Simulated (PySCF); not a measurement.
# C₂H₁₀BNO: core binding energies at several levels of theory, part 2 of 3

PySCF 2.14.0. Atoms count from 0. The steps go on from the part before.

### 6 Core holes by ΔSCF: PBE, X2C

The job: settings as JSON, then the geometry in Å.

```
{"job": {"kind": "xps", "xc": "PBE"}, "charge": 0, "multiplicity": 1}
C     -2.395106    -0.060827    -0.193112
C     -0.955395     0.063321     0.255565
O     -0.116890    -0.564858    -0.660120
B      1.244952    -0.793189    -0.314813
N      2.067656     0.623108    -0.714387
H     -3.077881     0.440550     0.509962
H     -2.679171    -1.121864    -0.262378
H     -2.527660     0.387232    -1.189765
H     -0.830415    -0.374839     1.266473
H     -0.707314     1.146021     0.365109
H      1.783073    -1.621061    -1.043922
H      1.484537    -0.932765     0.887599
H      3.072444     0.520170    -0.570028
H      1.897900     0.829683    -1.699684
H      1.743774     1.420754    -0.166043
```

Method: delta-SCF UKS PBE, pcX-2 on the ionised atom, pcseg-1 elsewhere, spin-free X2C.

The program printed:

```text
ground state, core basis on atom 0 (C), 151 functions
  cycle   1  E = -236.72137826  |g| = 7.78e-01
  cycle   2  E = -235.24784705  |g| = 2.44e+00
  cycle   3  E = -236.84031847  |g| = 3.56e-01
  cycle   4  E = -236.86388303  |g| = 1.74e-01
  cycle   5  E = -236.87005733  |g| = 3.36e-02
  cycle   6  E = -236.87029148  |g| = 1.31e-02
  cycle   7  E = -236.87032991  |g| = 2.60e-03
  cycle   8  E = -236.87033067  |g| = 8.03e-04
  cycle   9  E = -236.87033140  |g| = 2.00e-04
  E(ground) = -236.87011300 Eh
hole in C 1s of atom 0
  cycle   1  E = -225.68860455  |g| = 1.52e+00
  cycle   2  E = -224.30867176  |g| = 2.18e+00
  cycle   3  E = -226.14454488  |g| = 4.32e-01
  cycle   4  E = -226.17652411  |g| = 3.82e-01
  cycle   5  E = -226.23205179  |g| = 1.02e-01
  cycle   6  E = -226.23584794  |g| = 2.63e-02
  cycle   7  E = -226.23618979  |g| = 6.05e-03
  cycle   8  E = -226.23620191  |g| = 3.44e-03
  cycle   9  E = -226.23620750  |g| = 6.51e-04
  cycle  10  E = -226.23620799  |g| = 2.91e-04
  E(ion) = -226.23600285 Eh   <S^2> = 0.7603   hole on atom = 1.000   binding energy = 289.369 eV
ground state, core basis on atom 1 (C), 151 functions
  cycle   1  E = -236.87210684  |g| = 7.34e-02
  cycle   2  E = -236.87200570  |g| = 2.85e-02
  cycle   3  E = -236.87195032  |g| = 3.25e-02
  cycle   4  E = -236.87218536  |g| = 2.44e-03
  cycle   5  E = -236.87218790  |g| = 8.72e-04
  cycle   6  E = -236.87218791  |g| = 1.28e-04
  E(ground) = -236.87209640 Eh
hole in C 1s of atom 1
  cycle   1  E = -225.64060643  |g| = 1.52e+00
  cycle   2  E = -223.61448099  |g| = 2.55e+00
  cycle   3  E = -226.09055877  |g| = 4.76e-01
  cycle   4  E = -226.14322282  |g| = 3.67e-01
  cycle   5  E = -226.18699509  |g| = 1.27e-01
  cycle   6  E = -226.19295007  |g| = 2.73e-02
  cycle   7  E = -226.19336224  |g| = 4.57e-03
  cycle   8  E = -226.19337250  |g| = 2.01e-03
  cycle   9  E = -226.19337431  |g| = 6.07e-04
  cycle  10  E = -226.19337450  |g| = 2.27e-04
  E(ion) = -226.19332260 Eh   <S^2> = 0.7623   hole on atom = 1.000   binding energy = 290.584 eV
ground state, core basis on atom 2 (O), 151 functions
  cycle   1  E = -236.89779165  |g| = 1.14e-01
  cycle   2  E = -236.89717231  |g| = 6.79e-02
  cycle   3  E = -236.89678270  |g| = 8.34e-02
  cycle   4  E = -236.89796229  |g| = 4.28e-03
  cycle   5  E = -236.89796752  |g| = 8.21e-04
  cycle   6  E = -236.89796758  |g| = 1.77e-04
  E(ground) = -236.89829675 Eh
hole in O 1s of atom 2
  cycle   1  E = -216.37902176  |g| = 2.25e+00
  cycle   2  E = -215.51657413  |g| = 2.51e+00
  cycle   3  E = -217.13113308  |g| = 4.57e-01
  cycle   4  E = -217.18569812  |g| = 1.92e-01
  cycle   5  E = -217.20112966  |g| = 6.90e-02
  cycle   6  E = -217.20304108  |g| = 1.11e-02
  cycle   7  E = -217.20309060  |g| = 4.36e-03
  cycle   8  E = -217.20309829  |g| = 6.51e-04
  cycle   9  E = -217.20309866  |g| = 1.35e-04
  E(ion) = -217.20340502 Eh   <S^2> = 0.7564   hole on atom = 1.000   binding energy = 535.925 eV
ground state, core basis on atom 3 (B), 151 functions
  cycle   1  E = -236.86659182  |g| = 6.79e-02
  cycle   2  E = -236.86572101  |g| = 7.97e-02
  cycle   3  E = -236.86667571  |g| = 3.35e-02
  cycle   4  E = -236.86687520  |g| = 6.47e-03
  cycle   5  E = -236.86688651  |g| = 6.75e-04
  cycle   6  E = -236.86688635  |g| = 2.47e-04
  E(ground) = -236.86693051 Eh
hole in B 1s of atom 3
  cycle   1  E = -229.31553205  |g| = 1.18e+00
  cycle   2  E = -227.92921819  |g| = 1.96e+00
  cycle   3  E = -229.64753632  |g| = 4.12e-01
  cycle   4  E = -229.66043093  |g| = 4.05e-01
  cycle   5  E = -229.72774042  |g| = 8.73e-02
  cycle   6  E = -229.73043375  |g| = 3.64e-02
  cycle   7  E = -229.73101261  |g| = 5.19e-03
  cycle   8  E = -229.73102076  |g| = 3.11e-03
  cycle   9  E = -229.73102542  |g| = 4.67e-04
  E(ion) = -229.73111495 Eh   <S^2> = 0.7619   hole on atom = 1.000   binding energy = 194.175 eV
ground state, core basis on atom 4 (N), 151 functions
  cycle   1  E = -236.88104823  |g| = 9.17e-02
  cycle   2  E = -236.88083576  |g| = 3.99e-02
  cycle   3  E = -236.88063101  |g| = 5.19e-02
  cycle   4  E = -236.88114965  |g| = 6.21e-03
  cycle   5  E = -236.88115869  |g| = 9.36e-04
  cycle   6  E = -236.88115883  |g| = 2.09e-04
  E(ground) = -236.88112159 Eh
hole in N 1s of atom 4
  cycle   1  E = -221.25822900  |g| = 1.87e+00
  cycle   2  E = -210.61415290  |g| = 3.91e+00
  cycle   3  E = -221.38792524  |g| = 9.97e-01
  cycle   4  E = -221.72524110  |g| = 6.96e-01
  cycle   5  E = -221.90729597  |g| = 2.36e-01
  cycle   6  E = -221.92564970  |g| = 1.01e-01
  cycle   7  E = -221.93006995  |g| = 1.23e-02
  cycle   8  E = -221.93013858  |g| = 3.89e-03
  cycle   9  E = -221.93014494  |g| = 1.42e-03
  cycle  10  E = -221.93014625  |g| = 3.88e-04
  E(ion) = -221.93004250 Eh   <S^2> = 0.7586   hole on atom = 1.000   binding energy = 406.840 eV
```

Run time: 22 s. Hardware: 1 thread of Arm Neoverse V2, shared host; peak memory 0.56 GiB.

The holes in one table. −ε is the ground-state orbital energy:

```
     hole  stands for                       environment  ΔSCF (eV)  −ε (eV)   ⟨S²⟩
C1s on C0          C0                     methyl carbon     289.37    268.4  0.760
C1s on C1          C1               sp3 CH2 bonded to O     290.58    269.8  0.762
O1s on O2          O2             oxygen bonded to C, B     535.93    509.3  0.756
B1s on B3          B3         boron bonded to N, O, 2 H     194.18    176.1  0.762
N1s on N4          N4  donor nitrogen of a Lewis adduct     406.84    382.7  0.759
```

### 7 Core-electron binding energies: HF, X2C

Same as in step 6 but for these lines:

```diff
@@ -1,2 +1,2 @@
-{"job": {"kind": "xps", "xc": "PBE"}, "charge": 0, "multiplicity": 1}
+{"job": {"kind": "xps", "xc": "HF"}, "charge": 0, "multiplicity": 1}
 C     -2.395106    -0.060827    -0.193112
```

Level: delta-SCF UKS HF, pcX-2 on the ionised atom, pcseg-1 elsewhere, spin-free X2C.

The program printed:

```text
ground state, core basis on atom 0 (C), 151 functions
  cycle   1  E = -235.55777581  |g| = 6.12e-01
  cycle   2  E = -235.63610594  |g| = 3.41e-01
  cycle   3  E = -235.65810303  |g| = 7.15e-02
  cycle   4  E = -235.65955042  |g| = 1.29e-02
  cycle   5  E = -235.65960276  |g| = 3.92e-03
  cycle   6  E = -235.65960824  |g| = 9.25e-04
  cycle   7  E = -235.65960870  |g| = 2.48e-04
  E(ground) = -235.65960870 Eh
hole in C 1s of atom 0
  cycle   1  E = -224.45472352  |g| = 1.49e+00
  cycle   2  E = -224.82216080  |g| = 7.31e-01
  cycle   3  E = -224.99502106  |g| = 9.89e-02
  cycle   4  E = -224.99906588  |g| = 2.32e-02
  cycle   5  E = -224.99957038  |g| = 1.57e-02
  cycle   6  E = -224.99996091  |g| = 8.44e-03
  cycle   7  E = -225.00013854  |g| = 2.44e-03
  cycle   8  E = -225.00015099  |g| = 7.61e-04
  cycle   9  E = -225.00015182  |g| = 2.65e-04
  E(ion) = -225.00015182 Eh   <S^2> = 0.7853   hole on atom = 1.000   binding energy = 290.059 eV
ground state, core basis on atom 1 (C), 151 functions
  cycle   1  E = -235.66297362  |g| = 2.83e-02
  cycle   2  E = -235.66306471  |g| = 5.03e-03
  cycle   3  E = -235.66307047  |g| = 1.97e-03
  cycle   4  E = -235.66307146  |g| = 3.66e-04
  E(ground) = -235.66307146 Eh
hole in C 1s of atom 1
  cycle   1  E = -224.40163462  |g| = 1.49e+00
  cycle   2  E = -224.73375839  |g| = 8.13e-01
  cycle   3  E = -224.94496350  |g| = 1.28e-01
  cycle   4  E = -224.95156577  |g| = 3.59e-02
  cycle   5  E = -224.95237131  |g| = 1.89e-02
  cycle   6  E = -224.95293656  |g| = 1.16e-02
  cycle   7  E = -224.95332172  |g| = 4.58e-03
  cycle   8  E = -224.95338100  |g| = 1.41e-03
  cycle   9  E = -224.95338464  |g| = 6.61e-04
  cycle  10  E = -224.95338533  |g| = 3.51e-04
  E(ion) = -224.95338533 Eh   <S^2> = 0.7970   hole on atom = 1.000   binding energy = 291.425 eV
ground state, core basis on atom 2 (O), 151 functions
  cycle   1  E = -235.69178673  |g| = 3.61e-02
  cycle   2  E = -235.69189403  |g| = 7.68e-03
  cycle   3  E = -235.69190327  |g| = 4.30e-03
  cycle   4  E = -235.69190641  |g| = 4.93e-04
  E(ground) = -235.69190641 Eh
hole in O 1s of atom 2
  cycle   1  E = -215.17649114  |g| = 2.21e+00
  cycle   2  E = -215.70103646  |g| = 1.16e+00
  cycle   3  E = -215.98954927  |g| = 1.07e-01
  cycle   4  E = -215.99277554  |g| = 2.11e-02
  cycle   5  E = -215.99310640  |g| = 1.14e-02
  cycle   6  E = -215.99323578  |g| = 4.24e-03
  cycle   7  E = -215.99325781  |g| = 1.24e-03
  cycle   8  E = -215.99325938  |g| = 4.68e-04
  E(ion) = -215.99325938 Eh   <S^2> = 0.7681   hole on atom = 1.000   binding energy = 536.027 eV
ground state, core basis on atom 3 (B), 151 functions
  cycle   1  E = -235.65577440  |g| = 4.00e-02
  cycle   2  E = -235.65596533  |g| = 2.21e-02
  cycle   3  E = -235.65604905  |g| = 3.23e-03
  cycle   4  E = -235.65605166  |g| = 4.70e-04
  E(ground) = -235.65605166 Eh
hole in B 1s of atom 3
  cycle   1  E = -228.08521916  |g| = 1.16e+00
  cycle   2  E = -228.39989648  |g| = 4.55e-01
  cycle   3  E = -228.48144367  |g| = 9.68e-02
  cycle   4  E = -228.48552963  |g| = 2.75e-02
  cycle   5  E = -228.48603350  |g| = 1.36e-02
  cycle   6  E = -228.48634777  |g| = 8.33e-03
  cycle   7  E = -228.48653130  |g| = 3.82e-03
  cycle   8  E = -228.48656920  |g| = 1.26e-03
  cycle   9  E = -228.48657264  |g| = 4.92e-04
  E(ion) = -228.48657264 Eh   <S^2> = 0.7825   hole on atom = 1.000   binding energy = 195.091 eV
ground state, core basis on atom 4 (N), 151 functions
  cycle   1  E = -235.67028999  |g| = 2.83e-02
  cycle   2  E = -235.67035818  |g| = 4.33e-03
  cycle   3  E = -235.67036200  |g| = 2.34e-03
  cycle   4  E = -235.67036310  |g| = 3.82e-04
  E(ground) = -235.67036310 Eh
hole in N 1s of atom 4
  cycle   1  E = -220.02508909  |g| = 1.83e+00
  cycle   2  E = -220.45501873  |g| = 9.54e-01
  cycle   3  E = -220.68933251  |g| = 1.05e-01
  cycle   4  E = -220.69309530  |g| = 2.43e-02
  cycle   5  E = -220.69354851  |g| = 1.56e-02
  cycle   6  E = -220.69384235  |g| = 6.90e-03
  cycle   7  E = -220.69392701  |g| = 1.90e-03
  cycle   8  E = -220.69393256  |g| = 6.15e-04
  cycle   9  E = -220.69393293  |g| = 1.65e-04
  E(ion) = -220.69393293 Eh   <S^2> = 0.7763   hole on atom = 1.000   binding energy = 407.529 eV
```

It took 19 s on 1 thread of Arm Neoverse V2, shared host; peak memory 0.58 GiB.

The holes in one table. −ε is the ground-state orbital energy:

```
     hole  stands for                       environment  ΔSCF (eV)  −ε (eV)   ⟨S²⟩
C1s on C0          C0                     methyl carbon     290.06    304.9  0.785
C1s on C1          C1               sp3 CH2 bonded to O     291.43    306.4  0.797
O1s on O2          O2             oxygen bonded to C, B     536.03    558.2  0.768
B1s on B3          B3         boron bonded to N, O, 2 H     195.09    206.0  0.782
N1s on N4          N4  donor nitrogen of a Lewis adduct     407.53    425.7  0.776
```

### 8 X-ray photoelectron lines: SCAN, X2C

Same as in step 7 but for these lines:

```diff
@@ -1,2 +1,2 @@
-{"job": {"kind": "xps", "xc": "HF"}, "charge": 0, "multiplicity": 1}
+{"job": {"kind": "xps", "basis": "pcX-1"}, "charge": 0, "multiplicity": 1}
 C     -2.395106    -0.060827    -0.193112
```

Level: delta-SCF UKS SCAN, pcX-1 on the ionised atom, pcseg-1 elsewhere, spin-free X2C.

The program printed:

```text
ground state, core basis on atom 0 (C), 130 functions
  cycle   1  E = -236.92286073  |g| = 7.17e-01
  cycle   2  E = -236.61000444  |g| = 1.41e+00
  cycle   3  E = -237.03763629  |g| = 1.92e-01
  cycle   4  E = -237.04460021  |g| = 6.93e-02
  cycle   5  E = -237.04564525  |g| = 1.63e-02
  cycle   6  E = -237.04570772  |g| = 4.95e-03
  cycle   7  E = -237.04571326  |g| = 1.01e-03
  cycle   8  E = -237.04571412  |g| = 4.52e-04
  E(ground) = -237.05771093 Eh
hole in C 1s of atom 0
  cycle   1  E = -225.83055154  |g| = 1.50e+00
  cycle   2  E = -225.31222094  |g| = 1.70e+00
  cycle   3  E = -226.33881199  |g| = 3.30e-01
  cycle   4  E = -226.36788137  |g| = 1.84e-01
  cycle   5  E = -226.38031669  |g| = 4.86e-02
  cycle   6  E = -226.38117593  |g| = 1.00e-02
  cycle   7  E = -226.38122743  |g| = 3.53e-03
  cycle   8  E = -226.38123648  |g| = 1.85e-03
  cycle   9  E = -226.38123836  |g| = 7.64e-04
  cycle  10  E = -226.38123927  |g| = 2.26e-04
  E(ion) = -226.39282925 Eh   <S^2> = 0.7671   hole on atom = 1.000   binding energy = 290.206 eV
ground state, core basis on atom 1 (C), 130 functions
  cycle   1  E = -237.04550979  |g| = 4.62e-02
  cycle   2  E = -237.04519857  |g| = 5.68e-02
  cycle   3  E = -237.04598492  |g| = 2.59e-03
  cycle   4  E = -237.04598618  |g| = 1.68e-03
  cycle   5  E = -237.04598596  |g| = 4.20e-04
  E(ground) = -237.05745683 Eh
hole in C 1s of atom 1
  cycle   1  E = -225.77807548  |g| = 1.50e+00
  cycle   2  E = -224.50034766  |g| = 2.16e+00
  cycle   3  E = -226.26447558  |g| = 3.96e-01
  cycle   4  E = -226.32045475  |g| = 1.78e-01
  cycle   5  E = -226.33012999  |g| = 9.41e-02
  cycle   6  E = -226.33324101  |g| = 1.94e-02
  cycle   7  E = -226.33344377  |g| = 4.68e-03
  cycle   8  E = -226.33346576  |g| = 2.46e-03
  cycle   9  E = -226.33347086  |g| = 1.49e-03
  cycle  10  E = -226.33347234  |g| = 4.82e-04
  E(ion) = -226.34482384 Eh   <S^2> = 0.7729   hole on atom = 1.000   binding energy = 291.506 eV
ground state, core basis on atom 2 (O), 130 functions
  cycle   1  E = -237.04745981  |g| = 3.77e-02
  cycle   2  E = -237.04724978  |g| = 4.29e-02
  cycle   3  E = -237.04771793  |g| = 5.19e-03
  cycle   4  E = -237.04772232  |g| = 3.56e-03
  cycle   5  E = -237.04772393  |g| = 5.01e-04
  cycle   6  E = -237.04772270  |g| = 1.42e-04
  E(ground) = -237.05713205 Eh
hole in O 1s of atom 2
  cycle   1  E = -216.50019233  |g| = 2.22e+00
  cycle   2  E = -216.01290091  |g| = 2.19e+00
  cycle   3  E = -217.25862075  |g| = 4.21e-01
  cycle   4  E = -217.30782896  |g| = 1.17e-01
  cycle   5  E = -217.31337517  |g| = 4.60e-02
  cycle   6  E = -217.31429445  |g| = 8.39e-03
  cycle   7  E = -217.31431814  |g| = 4.23e-03
  cycle   8  E = -217.31432596  |g| = 1.06e-03
  cycle   9  E = -217.31432707  |g| = 2.53e-04
  E(ion) = -217.32604853 Eh   <S^2> = 0.7609   hole on atom = 1.000   binding energy = 536.910 eV
ground state, core basis on atom 3 (B), 130 functions
  cycle   1  E = -237.04466157  |g| = 2.81e-02
  cycle   2  E = -237.04459031  |g| = 2.84e-02
  cycle   3  E = -237.04472292  |g| = 1.11e-02
  cycle   4  E = -237.04474315  |g| = 2.69e-03
  cycle   5  E = -237.04474486  |g| = 2.97e-04
  E(ground) = -237.05913284 Eh
hole in B 1s of atom 3
  cycle   1  E = -229.47660009  |g| = 1.17e+00
  cycle   2  E = -228.84314308  |g| = 1.53e+00
  cycle   3  E = -229.82342779  |g| = 3.47e-01
  cycle   4  E = -229.84510822  |g| = 2.83e-01
  cycle   5  E = -229.87684458  |g| = 4.93e-02
  cycle   6  E = -229.87772089  |g| = 1.84e-02
  cycle   7  E = -229.87787450  |g| = 5.93e-03
  cycle   8  E = -229.87789885  |g| = 2.09e-03
  cycle   9  E = -229.87790139  |g| = 1.53e-03
  cycle  10  E = -229.87790339  |g| = 4.82e-04
  E(ion) = -229.89318005 Eh   <S^2> = 0.7685   hole on atom = 1.000   binding energy = 194.996 eV
ground state, core basis on atom 4 (N), 130 functions
  cycle   1  E = -237.04566911  |g| = 3.63e-02
  cycle   2  E = -237.04540524  |g| = 4.91e-02
  cycle   3  E = -237.04587831  |g| = 4.46e-03
  cycle   4  E = -237.04587978  |g| = 3.69e-03
  cycle   5  E = -237.04588169  |g| = 5.97e-04
  cycle   6  E = -237.04588067  |g| = 8.31e-05
  E(ground) = -237.05638799 Eh
hole in N 1s of atom 4
  cycle   1  E = -221.38851058  |g| = 1.85e+00
  cycle   2  E = -217.18998674  |g| = 3.01e+00
  cycle   3  E = -221.70168563  |g| = 8.38e-01
  cycle   4  E = -221.93814039  |g| = 5.47e-01
  cycle   5  E = -222.04777604  |g| = 1.67e-01
  cycle   6  E = -222.05723563  |g| = 6.30e-02
  cycle   7  E = -222.05906013  |g| = 1.01e-02
  cycle   8  E = -222.05910768  |g| = 3.11e-03
  cycle   9  E = -222.05911351  |g| = 1.27e-03
  cycle  10  E = -222.05911470  |g| = 4.31e-04
  E(ion) = -222.06952143 Eh   <S^2> = 0.7643   hole on atom = 1.000   binding energy = 407.813 eV
```

Wall time 29 s (1 thread of Arm Neoverse V2, shared host); peak memory 0.5 GiB.

Binding energies by hole, beside the orbital energy of the ground state; the difference holds orbital relaxation and, for a density functional, its self-interaction error:

```
     hole  stands for                       environment  ΔSCF (eV)  −ε (eV)   ⟨S²⟩
C1s on C0          C0                     methyl carbon     290.21    272.8  0.767
C1s on C1          C1               sp3 CH2 bonded to O     291.51    274.2  0.773
O1s on O2          O2             oxygen bonded to C, B     536.91    515.1  0.761
B1s on B3          B3         boron bonded to N, O, 2 H     195.00    179.0  0.768
N1s on N4          N4  donor nitrogen of a Lewis adduct     407.81    387.9  0.764
```

### 9 Core-electron binding energies: SCAN, X2C

Same as in step 8 but for these lines:

```diff
@@ -1,2 +1,2 @@
-{"job": {"kind": "xps", "basis": "pcX-1"}, "charge": 0, "multiplicity": 1}
+{"job": {"kind": "xps", "basis": "def2-TZVP"}, "charge": 0, "multiplicity": 1}
 C     -2.395106    -0.060827    -0.193112
```

Method: delta-SCF UKS SCAN, def2-TZVP on the ionised atom, pcseg-1 elsewhere, spin-free X2C.

The program printed:

```text
ground state, core basis on atom 0 (C), 137 functions
  cycle   1  E = -236.93894257  |g| = 7.22e-01
  cycle   2  E = -236.61528924  |g| = 1.43e+00
  cycle   3  E = -237.05569323  |g| = 1.98e-01
  cycle   4  E = -237.06311619  |g| = 6.96e-02
  cycle   5  E = -237.06417267  |g| = 1.67e-02
  cycle   6  E = -237.06423833  |g| = 4.87e-03
  cycle   7  E = -237.06424464  |g| = 1.01e-03
  cycle   8  E = -237.06424333  |g| = 4.52e-04
  E(ground) = -237.07669381 Eh
hole in C 1s of atom 0
  cycle   1  E = -225.84785886  |g| = 1.46e+00
  cycle   2  E = -225.35033724  |g| = 1.57e+00
  cycle   3  E = -226.32786222  |g| = 3.70e-01
  cycle   4  E = -226.37084390  |g| = 1.96e-01
  cycle   5  E = -226.38538751  |g| = 3.84e-02
  cycle   6  E = -226.38593548  |g| = 1.08e-02
  cycle   7  E = -226.38599742  |g| = 3.44e-03
  cycle   8  E = -226.38600502  |g| = 2.00e-03
  cycle   9  E = -226.38600782  |g| = 7.27e-04
  cycle  10  E = -226.38600828  |g| = 2.60e-04
  E(ion) = -226.39763612 Eh   <S^2> = 0.7660   hole on atom = 1.000   binding energy = 290.592 eV
ground state, core basis on atom 1 (C), 137 functions
  cycle   1  E = -237.06697463  |g| = 2.23e-02
  cycle   2  E = -237.06693394  |g| = 2.45e-02
  cycle   3  E = -237.06708249  |g| = 4.45e-03
  cycle   4  E = -237.06708635  |g| = 2.48e-03
  cycle   5  E = -237.06708761  |g| = 5.27e-04
  cycle   6  E = -237.06708859  |g| = 5.20e-05
  E(ground) = -237.07898052 Eh
hole in C 1s of atom 1
  cycle   1  E = -225.79915648  |g| = 1.47e+00
  cycle   2  E = -224.55461321  |g| = 2.03e+00
  cycle   3  E = -226.25736289  |g| = 4.27e-01
  cycle   4  E = -226.33103718  |g| = 1.58e-01
  cycle   5  E = -226.33850056  |g| = 8.95e-02
  cycle   6  E = -226.34130575  |g| = 2.15e-02
  cycle   7  E = -226.34154858  |g| = 5.04e-03
  cycle   8  E = -226.34157207  |g| = 2.92e-03
  cycle   9  E = -226.34157943  |g| = 1.60e-03
  cycle  10  E = -226.34158063  |g| = 4.92e-04
  E(ion) = -226.35302350 Eh   <S^2> = 0.7720   hole on atom = 1.000   binding energy = 291.868 eV
ground state, core basis on atom 2 (O), 137 functions
  cycle   1  E = -237.08987976  |g| = 4.35e-02
  cycle   2  E = -237.08913230  |g| = 7.60e-02
  cycle   3  E = -237.09019256  |g| = 7.07e-03
  cycle   4  E = -237.09019932  |g| = 2.73e-03
  cycle   5  E = -237.09020109  |g| = 3.89e-04
  E(ground) = -237.10047556 Eh
hole in O 1s of atom 2
  cycle   1  E = -216.53692380  |g| = 2.14e+00
  cycle   2  E = -216.07535946  |g| = 1.99e+00
  cycle   3  E = -217.25658781  |g| = 4.80e-01
  cycle   4  E = -217.32996992  |g| = 1.14e-01
  cycle   5  E = -217.33504225  |g| = 5.03e-02
  cycle   6  E = -217.33615281  |g| = 6.81e-03
  cycle   7  E = -217.33616992  |g| = 3.68e-03
  cycle   8  E = -217.33617643  |g| = 1.06e-03
  cycle   9  E = -217.33617554  |g| = 2.33e-04
  E(ion) = -217.34828669 Eh   <S^2> = 0.7607   hole on atom = 1.000   binding energy = 537.484 eV
ground state, core basis on atom 3 (B), 137 functions
  cycle   1  E = -237.05989512  |g| = 6.80e-02
  cycle   2  E = -237.05827954  |g| = 1.15e-01
  cycle   3  E = -237.06068756  |g| = 1.08e-02
  cycle   4  E = -237.06071290  |g| = 2.75e-03
  cycle   5  E = -237.06071386  |g| = 4.61e-04
  E(ground) = -237.07491708 Eh
hole in B 1s of atom 3
  cycle   1  E = -229.49000232  |g| = 1.15e+00
  cycle   2  E = -228.94313995  |g| = 1.39e+00
  cycle   3  E = -229.81999082  |g| = 3.63e-01
  cycle   4  E = -229.85477557  |g| = 2.52e-01
  cycle   5  E = -229.88018517  |g| = 4.69e-02
  cycle   6  E = -229.88097401  |g| = 1.82e-02
  cycle   7  E = -229.88113593  |g| = 4.25e-03
  cycle   8  E = -229.88115166  |g| = 2.19e-03
  cycle   9  E = -229.88115491  |g| = 1.33e-03
  cycle  10  E = -229.88115779  |g| = 4.41e-04
  E(ion) = -229.89692479 Eh   <S^2> = 0.7657   hole on atom = 1.000   binding energy = 195.323 eV
ground state, core basis on atom 4 (N), 137 functions
  cycle   1  E = -237.07475336  |g| = 1.38e-02
  cycle   2  E = -237.07474720  |g| = 1.31e-02
  cycle   3  E = -237.07477704  |g| = 4.57e-03
  cycle   4  E = -237.07478157  |g| = 1.07e-03
  cycle   5  E = -237.07478150  |g| = 4.16e-04
  E(ground) = -237.08585088 Eh
hole in N 1s of atom 4
  cycle   1  E = -221.41805863  |g| = 1.79e+00
  cycle   2  E = -216.95300941  |g| = 2.91e+00
  cycle   3  E = -221.68629052  |g| = 8.62e-01
  cycle   4  E = -221.96242200  |g| = 5.21e-01
  cycle   5  E = -222.06186815  |g| = 1.69e-01
  cycle   6  E = -222.07144842  |g| = 6.40e-02
  cycle   7  E = -222.07331451  |g| = 9.81e-03
  cycle   8  E = -222.07336111  |g| = 3.03e-03
  cycle   9  E = -222.07336638  |g| = 1.23e-03
  cycle  10  E = -222.07336748  |g| = 4.38e-04
  E(ion) = -222.08376803 Eh   <S^2> = 0.7635   hole on atom = 1.000   binding energy = 408.227 eV
```

Wall time 32 s (1 thread of Arm Neoverse V2, shared host); peak memory 0.5 GiB.

The holes in one table. −ε is the ground-state orbital energy:

```
     hole  stands for                       environment  ΔSCF (eV)  −ε (eV)   ⟨S²⟩
C1s on C0          C0                     methyl carbon     290.59    272.8  0.766
C1s on C1          C1               sp3 CH2 bonded to O     291.87    274.2  0.772
O1s on O2          O2             oxygen bonded to C, B     537.48    515.3  0.761
B1s on B3          B3         boron bonded to N, O, 2 H     195.32    179.1  0.766
N1s on N4          N4  donor nitrogen of a Lewis adduct     408.23    387.9  0.763
```

[end of part 2 of 3]
